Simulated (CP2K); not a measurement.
**PM6 run of Si2H4ClF (SMILES F[SiH]([SiH3])Cl)**

What is the energy change on altering one bond length of Si2H4ClF at PM6? 

The calculation is run with CP2K 2026.2.

3 further runs of the same task are left out: 3 set aside as unsound or not needed.

**1. The system as given**

Si2H4ClF: 8 atoms, total charge 0, spin state singlet. As SMILES, `F[SiH]([SiH3])Cl`. The coordinates come from a PBE0-D4/def2-TZVP relaxation.

Bond lengths: F1–Si2 1.597 Å, Si2–Si3 2.339 Å, Si2–Cl4 2.049 Å, Si2–H5 1.481 Å, Si3–H6 1.487 Å, Si3–H7 1.486 Å, Si3–H8 1.485 Å. Some angles: F1–Si2–Si3 109.8°, F1–Si2–Cl4 107.9°, Si3–Si2–Cl4 109.0°, F1–Si2–H5 107.2°, Si3–Si2–H5 115.4°, Cl4–Si2–H5 107.3°, Si2–Si3–H6 110.0°, Si2–Si3–H7 108.3°, Si2–Si3–H8 109.2°, H6–Si3–H7 109.5°.

**2. The energy at PM6**

File molecule.xyz:

```xyz
8

F     -1.329000     1.796800     0.161200
Si    -0.382900     0.812800    -0.667700
Si     0.539000    -0.793000     0.761300
Cl    -1.534100    -0.130100    -2.075900
H      0.596600     1.655400    -1.392300
H      1.355700    -0.131100     1.812300
H      1.403500    -1.693800    -0.044400
H     -0.556600    -1.574100     1.389600
```

File job.inp:

```
&GLOBAL
    PROJECT job
    RUN_TYPE ENERGY
    PRINT_LEVEL MEDIUM
&END GLOBAL

&FORCE_EVAL
    METHOD QS
    &DFT
        # Quickstep
        &QS
            METHOD PM6
            EPS_DEFAULT 1.0E-10
            &SE
                &COULOMB
                    CUTOFF [angstrom] 50
                    RC_RANGE [angstrom] 0
                &END COULOMB
                &EXCHANGE
                    CUTOFF [angstrom] 50
                    RC_RANGE [angstrom] 0
                &END EXCHANGE
            &END SE
        &END QS
        &POISSON
            PERIODIC NONE
            POISSON_SOLVER ANALYTIC
        &END POISSON
        # SCF settings
        &SCF
            SCF_GUESS ATOMIC
            EPS_SCF 1.0E-07
            MAX_SCF 50
            &OT
                MINIMIZER DIIS
                PRECONDITIONER FULL_ALL
            &END OT
            &OUTER_SCF
                EPS_SCF 1.0E-07
                MAX_SCF 8
            &END OUTER_SCF
        &END SCF
        &PRINT
            &MOMENTS
                PERIODIC F
                REFERENCE COM
                MAX_MOMENT 1
            &END MOMENTS
            &MO_CUBES
                NLUMO 5
                NHOMO -1
                WRITE_CUBE F
            &END MO_CUBES
            &HIRSHFELD OFF
            &END HIRSHFELD
        &END PRINT
    &END DFT
    &SUBSYS
        # vacuum box
        &CELL
            ABC 10.9 11.5 11.9
            PERIODIC NONE
        &END CELL
        &TOPOLOGY
            COORD_FILE_NAME molecule.xyz
            COORD_FILE_FORMAT XYZ
            &CENTER_COORDINATES
            &END CENTER_COORDINATES
        &END TOPOLOGY
    &END SUBSYS
&END FORCE_EVAL
```

Started as:

```bash
OMP_NUM_THREADS=1 cp2k.psmp -i job.inp -o job.out
```

Output (excerpt; [...] marks lines left out):

```text
CP2K| version string:                                       CP2K version 2026.2
[...]
 GLOBAL| Method name                                                        CP2K
[...]
 GLOBAL| Run type                                                         ENERGY
[...]
                             - Atoms:                                          8
[...]
                             - Spherical basis functions:                     35
[...]
 Number of electrons:                                                         26
[...]
     1 OT DIIS     0.15E+00    0.0     0.33585569       -29.2708220599 -2.93E+01
[...]
    13 OT DIIS     0.15E+00    0.0     0.00000009       -34.1241896345 -2.89E-12
  *** SCF run converged in    13 steps ***
  Core-core repulsion energy [eV]:                           1212.16988725462056
  Core Hamiltonian energy [eV]:                             -1496.67813270414149
  Two-electron integral energy [eV]:                        -1288.11635497874522
  Electronic energy [eV]:                                   -2140.73631019351387
  Total energy [eV]:                                         -928.56642293889354
  Atomic reference energy [eV]:                               923.42549543898781
  Heat of formation [kcal/mol]:                              -118.55261390480057
[...]
 SE_DIPOLE| Moment [Debye]         -1.77212970       0.69730875      -0.50889670
 SE_DIPOLE| Derivative [a.u.]       0.00000000       0.00000000       0.00000000
 *** WARNING in qs_scf_post_se.F:140 :: Printing of MO cube files not ***
 *** implemented for Semi-Empirical method.                           ***
 ENERGY| Total FORCE_EVAL ( QS ) energy [hartree]            -34.124189634521848
[...]
```

It took 0.58 s on 1 thread of Arm Neoverse V2, shared host.

**3. The distorted shape, same level**

File molecule.xyz:

```xyz
8

F     -1.475946     1.670392     0.269905
Si    -0.529846     0.686392    -0.558995
Si     0.392054    -0.919408     0.870005
Cl    -1.681046    -0.256508    -1.967195
H      0.596600     1.655400    -1.392300
H      1.208754    -0.257508     1.921005
H      1.256554    -1.820208     0.064305
H     -0.703546    -1.700508     1.498305
```

File molecule.inp:

```
&global
   project_name molecule
   run_type ENERGY
   print_level MEDIUM
&end

&force_eval
   method QS
   &dft
      charge 0
      multiplicity 1
      ! Quickstep
      &qs
         method PM6
         eps_default 1.0E-10
         &se
            &coulomb
               cutoff [angstrom] 50
               rc_range [angstrom] 0
            &end
            &exchange
               cutoff [angstrom] 50
               rc_range [angstrom] 0
            &end
         &end
      &end
      &poisson
         periodic NONE
         poisson_solver ANALYTIC
      &end
      &scf
         scf_guess ATOMIC
         eps_scf 1.0E-07
         max_scf 50
         &ot ON
            minimizer DIIS
            preconditioner FULL_ALL
         &end
         &outer_scf
            eps_scf 1.0E-07
            max_scf 8
         &end
      &end
      &print
         &moments
            periodic F
            reference COM
            max_moment 1
         &end
         &mo_cubes
            nlumo 5
            nhomo -1
            write_cube F
         &end
         &hirshfeld OFF
         &end
      &end
   &end
   ! atoms, cell and kinds
   &subsys
      ! vacuum box
      &cell
         abc [angstrom] 10.9 11.5 11.9
         periodic NONE
      &end
      &topology
         coord_file_name molecule.xyz
         coord_file_format XYZ
         &center_coordinates
         &end
      &end
   &end
&end
```

Started as:

```bash
OMP_NUM_THREADS=1 cp2k.psmp -i molecule.inp -o molecule.out
```

Output (excerpt; [...] marks lines left out):

```text
CP2K| version string:                                       CP2K version 2026.2
[...]
 GLOBAL| Method name                                                        CP2K
[...]
 GLOBAL| Run type                                                         ENERGY
[...]
                             - Atoms:                                          8
[...]
                             - Spherical basis functions:                     35
[...]
 Number of electrons:                                                         26
[...]
     1 OT DIIS     0.15E+00    0.0     0.33536839       -29.3029712060 -2.93E+01
[...]
    13 OT DIIS     0.15E+00    0.0     0.00000002       -34.1094645337 -1.37E-12
  *** SCF run converged in    13 steps ***
  Core-core repulsion energy [eV]:                           1204.86454026625825
  Core Hamiltonian energy [eV]:                             -1495.57740844836508
  Two-electron integral energy [eV]:                        -1274.90572876932470
  Electronic energy [eV]:                                   -2133.03027283302708
  Total energy [eV]:                                         -928.16573256676918
  Atomic reference energy [eV]:                               923.42549543898781
  Heat of formation [kcal/mol]:                              -109.31247368055178
[...]
 SE_DIPOLE| Moment [Debye]         -1.88053251       0.82922600      -0.59866933
 SE_DIPOLE| Derivative [a.u.]       0.00000000       0.00000000       0.00000000
 *** WARNING in qs_scf_post_se.F:140 :: Printing of MO cube files not ***
 *** implemented for Semi-Empirical method.                           ***
 ENERGY| Total FORCE_EVAL ( QS ) energy [hartree]            -34.109464533650957
[...]
```

Wall time 0.58 s (1 thread of Arm Neoverse V2, shared host).

**4. Outcome**

Level: PM6.

| quantity | value |
| --- | --- |
| first shape: total energy | -34.12419 Eh |
| first shape: dipole moment | 1.97 D |
| first shape: heat of formation | -118.6 kcal/mol |
| distorted shape: total energy | -34.10946 Eh |
| distorted shape: dipole moment | 2.14 D |
| distorted shape: heat of formation | -109.3 kcal/mol |
| energy change with the Si2–H5 bond stretched from 1.481 to 1.704 Å | 0.401 eV |

**Reading.** With the Si2–H5 bond stretched from 1.481 to 1.704 Å the energy rises by 0.40 eV (9.2 kcal/mol). The first shape isn't relaxed at this level, so the change isn't measured from a minimum.
